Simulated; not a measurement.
# HgPt: the cost of one run

Program: an electronic-structure code. Level of theory: DFT PBE, scalar-relativistic, plane waves, PAW. These are calculated values, not measurements.

2 further runs of the same task are left out: 2 set aside as unsound or not needed.

**1. The system as given**

It takes space group P4/mmm (No. 123, tetragonal). The conventional cell has a = 3.030 Å, b = 3.030 Å, c = 3.933 Å, α = 90.00°, β = 90.00°, γ = 90.00°. Around Hg (site symmetry 4/mmm) lie 8 Pt at 2.91 Å and 4 Hg at 3.03 Å. Around Pt (site symmetry 4/mmm) lie 8 Hg at 2.91 Å and 4 Pt at 3.03 Å.

As a file:

```cif
data_structure
_symmetry_space_group_name_H-M 'P 1'
_symmetry_Int_Tables_number 1
_cell_length_a 3.0304
_cell_length_b 3.0304
_cell_length_c 3.9334
_cell_angle_alpha 90.000
_cell_angle_beta 90.000
_cell_angle_gamma 90.000
_cell_volume 36.12
loop_
_atom_site_label
_atom_site_type_symbol
_atom_site_fract_x
_atom_site_fract_y
_atom_site_fract_z
_atom_site_occupancy
Hg1 Hg 0.00000 0.00000 0.00000 1
Pt1 Pt 0.50000 0.50000 0.50000 1
```

It is the result of an earlier relaxation at this level (volume 18.06 Å³/atom; gap on the mesh: none (metal)).

**2. Bulk reference on the slab's mesh**

The input, input.yaml:

```yaml
crystal:
  lattice:
    - [3.0304476152, 0.0, 0.0]
    - [0.0, 3.0304476152, 0.0]
    - [0.0, 0.0, 3.9334039322]
  atoms:
    - { symbol: Hg, position: [0.0, 0.0, 0.0] }
    - { symbol: Pt, position: [0.5, 0.5, 0.5] }
basis:
  ecutwfc: 420
kpoints:
  mp_grid: { grid: [11, 11, 9] }
hamiltonian:
  xc: pbe
scf:
  occupations: { method: gaussian, width: 0.1 }
output:
  forces: true
  stress: true
  eigenvalues: true
```

Q: Estimate wall time and peak memory on 1 thread of an x86-64 CPU, shared host.

About 1.8 s, with a peak of 0.41 GiB.
